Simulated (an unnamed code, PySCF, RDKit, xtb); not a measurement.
# Isomers of C5H3N3O, a sample narrowed down

Which of a sample of isomers of C5H3N3O is the most stable in the gas at 298.15 K, and what are its properties? The sample is small against all isomers, and the most stable one of this formula need not be in it.

Plan: many cheap relaxations first (GFN2-xTB), then density-functional screening, relaxation at B3LYP-D3(BJ)/def2-SVP, vibrations (at GFN2-xTB) and a final energy. The numbers are computed, not measured.

**1. Drawing up candidates**

Isomers were taken from a list of plausible structures; this is a sample, not all of them. That gives 14 candidates.

```
label               SMILES     spin
 c072      C#Cc1noc(N=C)n1  singlet
 c156     N#CC(C#N)(C#N)CO  singlet
 c237   N#Cc1cnc(C=O)[nH]1  singlet
 c366      C#CC(=N)c1ncno1  singlet
 c380      N#Cc1cnn(C=O)c1  singlet
 c394      N#Cc1ccn(C=O)n1  singlet
 c395       N#Cc1cc(O)cnn1  singlet
 c457      C=C(C#N)c1ncno1  singlet
 c490      N#Cc1nc(C=N)co1  singlet
 c545       N#CCOC(C#N)C#N  singlet
 c560  N#C/C=C(/C#N)C(N)=O  singlet
 c710      N#Cc1coc(C=N)n1  singlet
 c767      C#Cc1nc(N=C)no1  singlet
 c922      N#C/C=N\c1ccon1  singlet
```

Candidates are built by distance geometry, with a force field where one applies, in up to four conformers (letters a to d).

**2. Search with GFN2-xTB**

All 26 starts are relaxed the same way. One of them, c767a (taken from a list of plausible isomers, embedded by distance geometry and MMFF94), in full:

Contents of start.xyz:

```xyz
12
c767a
C     -4.900141    -0.503289     0.024540
C     -3.813167    -0.015154     0.198882
C     -2.464230     0.470919     0.368197
C     -0.760501     1.508241     0.914787
C     -0.336176     3.212492     2.243925
N     -2.072867     1.466214     1.086863
N      0.201742     2.355533     1.415914
N     -0.292186     0.564416     0.019098
O     -1.458769    -0.154700    -0.308249
H     -5.881660    -0.867380    -0.082546
H      0.327682     3.959396     2.739807
H     -1.411726     3.277493     2.500847
```

On the command line:

```console
xtb start.xyz --gfn 2 --opt
```

Log (excerpt; [...] marks lines left out):

```text
* xtb version 6.7.1
[...]
          :  # basis functions                  39          :
[...]
          :  # electrons                        44          :
[...]
          :  Hamiltonian                  GFN2-xTB          :
[...]
          :  net charge                          0          :
          :  unpaired electrons                  0          :
[...]
   *** convergence criteria satisfied after 13 iterations ***
[...]
   *** GEOMETRY OPTIMIZATION CONVERGED AFTER 14 ITERATIONS ***
[...]
   *** convergence criteria satisfied after 3 iterations ***
[...]
         ::                     SUMMARY                     ::
         :::::::::::::::::::::::::::::::::::::::::::::::::::::
         :: total energy             -24.931215516865 Eh    ::
         :: gradient norm              0.000991828000 Eh/a0 ::
         :: HOMO-LUMO gap              2.593829243008 eV    ::
         ::.................................................::
         :: SCC energy               -25.299846438868 Eh    ::
         :: -> isotropic ES            0.029196545037 Eh    ::
         :: -> anisotropic ES          0.003438491962 Eh    ::
         :: -> anisotropic XC          0.030104245207 Eh    ::
         :: -> dispersion             -0.008988624259 Eh    ::
         :: repulsion energy           0.368630922003 Eh    ::
         :: add. restraining           0.000000000000 Eh    ::
         :: total charge               0.000000000000 e     ::
         :::::::::::::::::::::::::::::::::::::::::::::::::::::
[...]
        22        2.0000           -0.3988464             -10.8532 (HOMO)
        23                         -0.3035249              -8.2593 (LUMO)
[...]
          | TOTAL ENERGY              -24.931215516865 Eh   |
          | GRADIENT NORM               0.000991828000 Eh/α |
          | HOMO-LUMO GAP               2.593829243008 eV   |
           -------------------------------------------------
[...]
```

**3. The minima found**

26 of the 26 relaxations converged. 26 distinct structures remain, the lowest 22 here:

```
label  start         SMILES after     spin  energy (kcal/mol)
c237a  drawn   N#Cc1cnc(C=O)[nH]1  singlet                0.0
c380a  drawn      N#Cc1cnn(C=O)c1  singlet                3.9
c237b  drawn   N#Cc1cnc(C=O)[nH]1  singlet                4.8
c394a  drawn      N#Cc1ccn(C=O)n1  singlet                5.3
c380b  drawn      N#Cc1cnn(C=O)c1  singlet                7.7
c394b  drawn      N#Cc1ccn(C=O)n1  singlet                9.4
c710a  drawn      N#Cc1coc(C=N)n1  singlet               14.1
c710b  drawn      N#Cc1coc(C=N)n1  singlet               16.1
c395a  drawn       N#Cc1cc(O)cnn1  singlet               16.6
c490a  drawn      N#Cc1nc(C=N)co1  singlet               17.1
c490b  drawn      N#Cc1nc(C=N)co1  singlet               21.0
c457a  drawn      C=C(C#N)c1ncno1  singlet               30.4
c457b  drawn      C=C(C#N)c1ncno1  singlet               30.6
c560b  drawn  N#C/C=C(/C#N)C(N)=O  singlet               33.4
c560a  drawn  N#C/C=C(/C#N)C(N)=O  singlet               34.9
c922a  drawn      N#C/C=N\c1ccon1  singlet               38.4
c072a  drawn      C#Cc1noc(N=C)n1  singlet               47.9
c072b  drawn      C#Cc1noc(N=C)n1  singlet               48.1
c767a  drawn      C#Cc1nc(N=C)no1  singlet               49.5
c366a  drawn      C#CC(=N)c1ncno1  singlet               52.1
c366c  drawn      C#CC(=N)c1ncno1  singlet               53.1
c366b  drawn      C#CC(=N)c1ncno1  singlet               53.2
```

**4. Single points on the low minima**

A choice of the minima (the low ones first, few conformers of a pattern, up to a cap) and the lowest that fell apart get a single point at r2SCAN-D4/def2-SVP on the tight-binding geometry, and one at HF/STO-3G for comparison. The lowest singlets are also tried as triplets at the same geometry (label ending in t). The first, c237a:

Contents of input.yaml:

```yaml
crystal:
  periodic: [false, false, false]
  atoms:
    - {symbol: C, position_ang: [-3.895818, -0.340184, 1.058946]}
    - {symbol: C, position_ang: [-2.991673, 0.727025, 1.011512]}
    - {symbol: C, position_ang: [-3.220834, 2.100743, 1.081980]}
    - {symbol: C, position_ang: [-1.115270, 1.846075, 0.877996]}
    - {symbol: C, position_ang: [0.309450, 2.097183, 0.755334]}
    - {symbol: "N", position_ang: [-4.649221, -1.203648, 1.101859]}
    - {symbol: N, position_ang: [-2.064511, 2.760021, 0.996861]}
    - {symbol: N, position_ang: [-1.644737, 0.592057, 0.882696]}
    - {symbol: O, position_ang: [1.134548, 1.223195, 0.643698]}
    - {symbol: H, position_ang: [-4.157800, 2.609917, 1.186333]}
    - {symbol: H, position_ang: [0.567768, 3.167611, 0.772679]}
    - {symbol: H, position_ang: [-1.115971, -0.264199, 0.803599]}
basis:
  gaussian: {orbitals: def2-SVP}
total_charge: 0
hamiltonian: {xc: {name: r2SCAN}, dispersion: d4}
scf: {lower_state_search: "off"}
```

On the command line:

```console
dft run input.yaml --threads 4 --pin off --max-ram 7830MiB --events-out events.jsonl --progress --plain --runs-dir runs
```

Log (excerpt; [...] marks lines left out):

```text
Warning: RAYON_NUM_THREADS=4 ignored (pool sized by the plan → 4); use --threads N
Functional definition: r2SCAN
  name "r2SCAN"
[...]
1623 factors; their error is unknown
[...]
mean field -11734.47812800 eV, -431.2341172891 hartree, gradient 4.7e-6 eV, S^2 0.000000; 0 other end points of the search recorded, 0 dependent functions left out
reference -11734.47813612 eV, -431.2341175875 hartree; 31, 31 occupied and 110, 110 virtual orbitals, 1623 factors
Total energy: -11734.56546653 eV, -431.2373269210 hartree
Checks for a lower state left out: stability, starts, cluster_reference, orbital_swaps, neighbouring_geometries, increment
```

Wall time 2.2 s (4 threads of Arm Neoverse V1, shared host); peak memory 0.18 GiB.

Relative energies in kcal/mol, each column from its lowest structure that stays in one piece:

```
 label              SMILES     spin  GFN2-xTB  HF/STO-3G  r2SCAN-D4/def2-SVP
 c237a  N#Cc1cnc(C=O)[nH]1  singlet       0.0        0.0                 0.0
 c237b  N#Cc1cnc(C=O)[nH]1  singlet       4.8        3.3                 6.1
 c380a     N#Cc1cnn(C=O)c1  singlet       3.9        1.6                10.2
 c394a     N#Cc1ccn(C=O)n1  singlet       5.3        3.2                11.9
 c380b     N#Cc1cnn(C=O)c1  singlet       7.7        4.6                14.7
 c394b     N#Cc1ccn(C=O)n1  singlet       9.4        6.1                16.7
 c710b     N#Cc1coc(C=N)n1  singlet      16.1        7.8                23.3
 c710a     N#Cc1coc(C=N)n1  singlet      14.1        5.8                23.4
 c490a     N#Cc1nc(C=N)co1  singlet      17.1        9.9                25.8
 c490b     N#Cc1nc(C=N)co1  singlet      21.0       13.5                29.3
 c395a      N#Cc1cc(O)cnn1  singlet      16.6       14.4                29.4
c237at  N#Cc1cnc(C=O)[nH]1  triplet         –          –                69.1
c380at     N#Cc1cnn(C=O)c1  triplet         –          –                95.5
```

**5. Refinement at B3LYP-D3(BJ)/def2-SVP**

3 candidates are relaxed at B3LYP-D3(BJ)/def2-SVP (chosen among the lowest in one piece, one conformer a pattern). The first, c237a:

Contents of input.yaml:

```yaml
crystal:
  periodic: [false, false, false]
  atoms:
    - symbol: C
      position_ang: [-3.895818, -0.340184, 1.058946]
    - symbol: C
      position_ang: [-2.991673, 0.727025, 1.011512]
    - symbol: C
      position_ang: [-3.220834, 2.100743, 1.081980]
    - symbol: C
      position_ang: [-1.115270, 1.846075, 0.877996]
    - symbol: C
      position_ang: [0.309450, 2.097183, 0.755334]
    - symbol: N
      position_ang: [-4.649221, -1.203648, 1.101859]
    - symbol: "N"
      position_ang: [-2.064511, 2.760021, 0.996861]
    - symbol: "N"
      position_ang: [-1.644737, 0.592057, 0.882696]
    - symbol: O
      position_ang: [1.134548, 1.223195, 0.643698]
    - symbol: H
      position_ang: [-4.157800, 2.609917, 1.186333]
    - symbol: H
      position_ang: [0.567768, 3.167611, 0.772679]
    - symbol: H
      position_ang: [-1.115971, -0.264199, 0.803599]
basis:
  gaussian: {orbitals: def2-SVP}
hamiltonian: {xc: {name: B3LYP}, dispersion: d3bj}
scf: {lower_state_search: off}
relax: {f_tol: 0.006}
```

On the command line:

```console
dft run input.yaml --threads 4 --pin off --max-ram 7830MiB --events-out events.jsonl --progress --plain --runs-dir runs
```

Log (excerpt; [...] marks lines left out):

```text
Warning: RAYON_NUM_THREADS=4 ignored (pool sized by the plan → 4); use --threads N
[...]
Functional definition: B3LYP
  name "B3LYP"
[...]
1626 factors; integrals over basis functions are off by at most 4.3e-4 eV
[...]
mean field -11740.83294095 eV, -431.4676523574 hartree, gradient 5.3e-6 eV, S^2 0.000000; 0 other end points of the search recorded, 0 dependent functions left out
[...]
Atom 8 at     1.111769     1.174070     0.647463 Å, force     0.000417    -0.000408    -0.000032 eV/Å
Atom 9 at    -4.201021     2.616557     1.191600 Å, force    -0.000201    -0.000262     0.000054 eV/Å
Atom 10 at     0.628254     3.162635     0.762337 Å, force    -0.000097     0.000337     0.000026 eV/Å
Atom 11 at    -1.100672    -0.242019     0.803165 Å, force     0.001381    -0.002274    -0.000215 eV/Å
Dipole moment:     0.142029     0.215969    -0.005580 e Å
Checks for a lower state left out: stability, starts, cluster_reference, orbital_swaps, neighbouring_geometries, increment
```

Run time: 22 s. Hardware: 4 threads of Arm Neoverse V1, shared host; peak memory 0.37 GiB.

Energy change by step (eV): 0.0000, -0.0521, -0.0575, -0.0575, -0.0567, -0.0587, -0.0589, -0.0591, -0.0591.

After the run. Bond lengths: C1–C2 1.418 Å, C2–C3 1.400 Å, C4–C5 1.469 Å, C1–N6 1.162 Å, C3–N7 1.353 Å, C4–N7 1.328 Å, C2–N8 1.373 Å, C4–N8 1.363 Å, C5–O9 1.212 Å, C3–H10 1.089 Å, C5–H11 1.114 Å, N8–H12 1.016 Å. Some angles: C1–C2–C3 131.3°, C1–C2–N8 123.5°, C3–C2–N8 105.2°, C2–C1–N6 179.7°, C2–C3–N7 110.1°, C4–C5–O9 122.1°, C5–C4–N7 127.2°, C5–C4–N8 121.3°, N7–C4–N8 111.5°, C3–N7–C4 106.0°.

**6. Ranking at B3LYP-D3(BJ)/def2-SVP**

```
label     spin  r2SCAN-D4/def2-SVP (kcal/mol)  B3LYP-D3(BJ)/def2-SVP, relaxed (kcal/mol)  time
c237a  singlet                            0.0                                        0.0  22 s
c380a  singlet                           10.2                                        9.5  17 s
c394a  singlet                           11.9                                       11.2  20 s
```

c237a: Bond lengths: C1–C2 1.418 Å, C2–C3 1.400 Å, C4–C5 1.469 Å, C1–N6 1.162 Å, C3–N7 1.353 Å, C4–N7 1.328 Å, C2–N8 1.373 Å, C4–N8 1.363 Å, C5–O9 1.212 Å, C3–H10 1.089 Å, C5–H11 1.114 Å, N8–H12 1.016 Å. Some angles: C1–C2–C3 131.3°, C1–C2–N8 123.5°, C3–C2–N8 105.2°, C2–C1–N6 179.7°, C2–C3–N7 110.1°, C4–C5–O9 122.1°, C5–C4–N7 127.2°, C5–C4–N8 121.3°, N7–C4–N8 111.5°, C3–N7–C4 106.0°.

c380a: Bond lengths: C1–C2 1.422 Å, C2–C3 1.440 Å, C2–C5 1.383 Å, C1–N6 1.161 Å, C3–N7 1.313 Å, C4–N8 1.412 Å, C5–N8 1.367 Å, N7–N8 1.358 Å, C4–O9 1.197 Å, C3–H10 1.089 Å, C4–H11 1.110 Å, C5–H12 1.087 Å. Some angles: C1–C2–C3 127.5°, C1–C2–C5 127.8°, C3–C2–C5 104.7°, C2–C1–N6 179.0°, C2–C3–N7 111.3°, C2–C5–N8 105.8°, C3–N7–N8 105.2°, C4–N8–C5 127.2°, C4–N8–N7 119.9°, C5–N8–N7 112.9°.

c394a: Bond lengths: C1–C2 1.431 Å, C2–C3 1.435 Å, C3–C4 1.371 Å, C1–N6 1.160 Å, C4–N7 1.377 Å, C5–N7 1.413 Å, C2–N8 1.328 Å, N7–N8 1.346 Å, C5–O9 1.197 Å, C3–H10 1.086 Å, C4–H11 1.087 Å, C5–H12 1.110 Å. Some angles: C1–C2–C3 126.9°, C1–C2–N8 121.4°, C3–C2–N8 111.8°, C2–C1–N6 178.0°, C2–C3–C4 104.4°, C3–C4–N7 106.2°, C4–N7–C5 127.3°, C4–N7–N8 113.1°, C5–N7–N8 119.7°, N7–C5–O9 122.7°.

**7. Harmonic analysis of the finalists**

The lowest few in one piece go on as finalists. In this search the thermal terms come from GFN2-xTB at its own nearest minimum. The first, c237a:

Contents of start.xyz:

```xyz
12
c237a
C     -3.897607    -0.360370     1.058710
C     -3.006371     0.741137     1.014717
C     -3.237922     2.120311     1.084730
C     -1.120669     1.868584     0.879261
C      0.325535     2.090407     0.752735
N     -4.632190    -1.259604     1.095290
N     -2.067157     2.793001     0.999668
N     -1.646017     0.611087     0.883817
O      1.111769     1.174070     0.647463
H     -4.201021     2.616557     1.191600
H      0.628254     3.162635     0.762337
H     -1.100672    -0.242019     0.803165
```

On the command line:

```console
xtb start.xyz --gfn 2 --ohess tight
```

Log (excerpt; [...] marks lines left out):

```text
[...]
         ::                     SUMMARY                     ::
         :::::::::::::::::::::::::::::::::::::::::::::::::::::
         :: total energy             -25.010106787006 Eh    ::
         :: gradient norm              0.000241276607 Eh/a0 ::
         :: HOMO-LUMO gap              2.682891278981 eV    ::
         ::.................................................::
         :: SCC energy               -25.387906530685 Eh    ::
         :: -> isotropic ES            0.038334001993 Eh    ::
         :: -> anisotropic ES          0.004696426272 Eh    ::
         :: -> anisotropic XC          0.026330517919 Eh    ::
         :: -> dispersion             -0.009323901420 Eh    ::
         :: repulsion energy           0.377799743679 Eh    ::
         :: add. restraining           0.000000000000 Eh    ::
         :: total charge              -0.000000000000 e     ::
         :::::::::::::::::::::::::::::::::::::::::::::::::::::
[...]
          | TOTAL ENERGY              -25.010106787010 Eh   |
          | TOTAL ENTHALPY            -24.925155809572 Eh   |
          | TOTAL FREE ENERGY         -24.966226940809 Eh   |
          | GRADIENT NORM               0.000241048926 Eh/α |
[...]
```

**8. Thermal terms of the finalists**

As xtb prints them, at 298.15 K, with its own treatment of low modes:

```
label              SMILES     spin  lowest mode (cm⁻¹)  zero-point (kcal/mol)  G − E (kcal/mol)
c237a  N#Cc1cnc(C=O)[nH]1  singlet                 109                   48.0              27.5
c380a     N#Cc1cnn(C=O)c1  singlet                 112                   47.9              27.6
c394a     N#Cc1ccn(C=O)n1  singlet                  89                   47.9              27.6
```

**9. Last filter: a higher level**

Each finalist gets a single point at CCSD(T)/def2-SVP + MP2/def2-TZVPP - MP2/def2-SVP.

c237a, CCSD(T)/def2-SVP:

Contents of input.yaml:

```yaml
crystal:
  periodic: [false, false, false]
  atoms:
    - {symbol: C, position_ang: [-3.897607, -0.360370, 1.058710]}
    - {symbol: C, position_ang: [-3.006371, 0.741137, 1.014717]}
    - {symbol: C, position_ang: [-3.237922, 2.120311, 1.084730]}
    - {symbol: C, position_ang: [-1.120669, 1.868584, 0.879261]}
    - {symbol: C, position_ang: [0.325535, 2.090407, 0.752735]}
    - {symbol: N, position_ang: [-4.632190, -1.259604, 1.095290]}
    - {symbol: "N", position_ang: [-2.067157, 2.793001, 0.999668]}
    - {symbol: N, position_ang: [-1.646017, 0.611087, 0.883817]}
    - {symbol: O, position_ang: [1.111769, 1.174070, 0.647463]}
    - {symbol: H, position_ang: [-4.201021, 2.616557, 1.191600]}
    - {symbol: H, position_ang: [0.628254, 3.162635, 0.762337]}
    - {symbol: H, position_ang: [-1.100672, -0.242019, 0.803165]}
basis:
  gaussian: {orbitals: def2-SVP}
correlation: {method: ccsd_t, frozen_orbitals: {O: 1, "N": 1, H: 0, C: 1}}
```

On the command line:

```console
dft run input.yaml --threads 4 --pin off --max-ram 7830MiB --events-out events.jsonl --progress --plain --runs-dir runs
```

Log (excerpt; [...] marks lines left out):

```text
Warning: RAYON_NUM_THREADS=4 ignored (pool sized by the plan → 4); use --threads N
Functional definition: HF
  name "HF"
[...]
1445 factors; integrals over basis functions are off by at most 1.6e-3 eV
[...]
mean field -11672.12412991 eV, -428.9426501244 hartree, gradient 5.2e-6 eV, S^2 0.000000; 0 other end points of the search recorded, 0 dependent functions left out; unrestricted orbitals would lower it
9 core orbitals not correlated: weight in the atoms' cores, before any rotation towards them, 1.000 or more for the frozen orbitals, at most 0.000 for the correlated occupied ones
reference -11672.12412991 eV, -428.9426501244 hartree; 22, 22 occupied and 110, 110 virtual orbitals, 1445 factors
second order -35.19151525 eV of doubles, -0.00000000 eV of singles
cycle   1  -34.35099059 eV  change    8.4e-1 eV  update   1.6e-1
[...]
cycle  10  -35.71114336 eV  change   -3.5e-5 eV  update   4.1e-5
perturbative correction -1.56005747 eV, -0.0573310544 hartree
Total energy: -11709.39533074 eV, -430.3123414914 hartree
```

It took 41 s on 4 threads of Arm Neoverse V1, shared host; peak memory 1.3 GiB.

**10. c237a at MP2/def2-TZVPP**

Contents of input.yaml:

```yaml
crystal:
  periodic: [false, false, false]
  atoms:
    - {symbol: C, position_ang: [-3.897607, -0.360370, 1.058710]}
    - {symbol: C, position_ang: [-3.006371, 0.741137, 1.014717]}
    - {symbol: C, position_ang: [-3.237922, 2.120311, 1.084730]}
    - {symbol: C, position_ang: [-1.120669, 1.868584, 0.879261]}
    - {symbol: C, position_ang: [0.325535, 2.090407, 0.752735]}
    - {symbol: "N", position_ang: [-4.632190, -1.259604, 1.095290]}
    - {symbol: N, position_ang: [-2.067157, 2.793001, 0.999668]}
    - {symbol: "N", position_ang: [-1.646017, 0.611087, 0.883817]}
    - {symbol: O, position_ang: [1.111769, 1.174070, 0.647463]}
    - {symbol: H, position_ang: [-4.201021, 2.616557, 1.191600]}
    - {symbol: H, position_ang: [0.628254, 3.162635, 0.762337]}
    - {symbol: H, position_ang: [-1.100672, -0.242019, 0.803165]}
basis:
  gaussian:
    orbitals: def2-TZVPP
correlation:
  method: mp2
  frozen_orbitals: {O: 1, "N": 1, H: 0, C: 1}
```

On the command line:

```console
dft run input.yaml --threads 4 --pin off --max-ram 7830MiB --events-out events.jsonl --progress --plain --runs-dir runs
```

Log (excerpt; [...] marks lines left out):

```text
Warning: RAYON_NUM_THREADS=4 ignored (pool sized by the plan → 4); use --threads N
[... 2 set-up lines as earlier in the session ...]
[...]
2021 factors; integrals over basis functions are off by at most 1.0e-3 eV
[...]
mean field -11685.52833008 eV, -429.4352453950 hartree, gradient 2.7e-6 eV, S^2 0.000000; 0 other end points of the search recorded, 0 dependent functions left out; unrestricted orbitals would lower it
9 core orbitals not correlated: weight in the atoms' cores, before any rotation towards them, 1.000 or more for the frozen orbitals, at most 0.000 for the correlated occupied ones
reference -11685.52833008 eV, -429.4352453950 hartree; 22, 22 occupied and 290, 290 virtual orbitals, 2021 factors
second order -42.98307573 eV of doubles, -0.00000000 eV of singles
Total energy: -11728.51140581 eV, -431.0148442930 hartree
```

It took 11 s on 4 threads of Arm Neoverse V1, shared host; peak memory 1.1 GiB.

[end of part 1 of 2]
